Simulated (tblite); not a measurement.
# C4H7N3SSi: the cost of one run

Programs: tblite 0.8.0 and PySCF 2.14.0, with density-fitted response routines of our own. Each step states its level of theory. These are calculated values for one molecule in the gas phase, unless marked as measured. Atoms count from 0, in the outputs and in this text.

## 1. Starting geometry

16 atoms, charge 0, multiplicity 1; geometry from: force field or distance geometry start.

Bonds of the start (Å): N0–C1 1.41, C1–C2 1.38, C2–C3 1.38, C3–N4 1.33, N4–N5 1.31, N5–C6 1.37, C6–S7 1.79, S7–Si8 2.15, C6–C1 1.39, N0–H9 1.05, N0–H10 1.04, C2–H11 1.07, C3–H12 1.11, Si8–H13 1.48, Si8–H14 1.45, Si8–H15 1.49.

## 2. Relaxing the molecule with GFN2-xTB

What the job is given:

```
{"job": {"kind": "relax", "xc": "GFN2-xTB", "basis": "xTB"}, "charge": 0, "multiplicity": 1}
N     -0.034500     1.834200     0.019800
C     -0.777400     0.645400    -0.158900
C     -2.075700     0.493100     0.281200
C     -2.679500    -0.723700     0.039000
N     -2.045400    -1.742400    -0.544700
N     -0.809000    -1.607100    -0.959200
C     -0.139300    -0.425300    -0.773600
S      1.554000    -0.198800    -1.300900
Si     2.936000    -0.744600     0.248200
H      0.607200     1.938000     0.840700
H     -0.103400     2.657500    -0.620000
H     -2.624600     1.278700     0.760700
H     -3.718400    -0.924000     0.365200
H      4.100100     0.150900     0.084200
H      3.449000    -2.094100     0.104000
H      2.353300    -0.528900     1.602800
```

Started as:

```console
OMP_NUM_THREADS=1 python probes_run.py task.json out
```

One launch serves the whole session: the jobs run in the order shown.

Q: Estimate the wall time and peak memory of this first job on 1 thread of Arm Neoverse N1, shared host.

About 2.2 s, with a peak of 0.18 GiB.
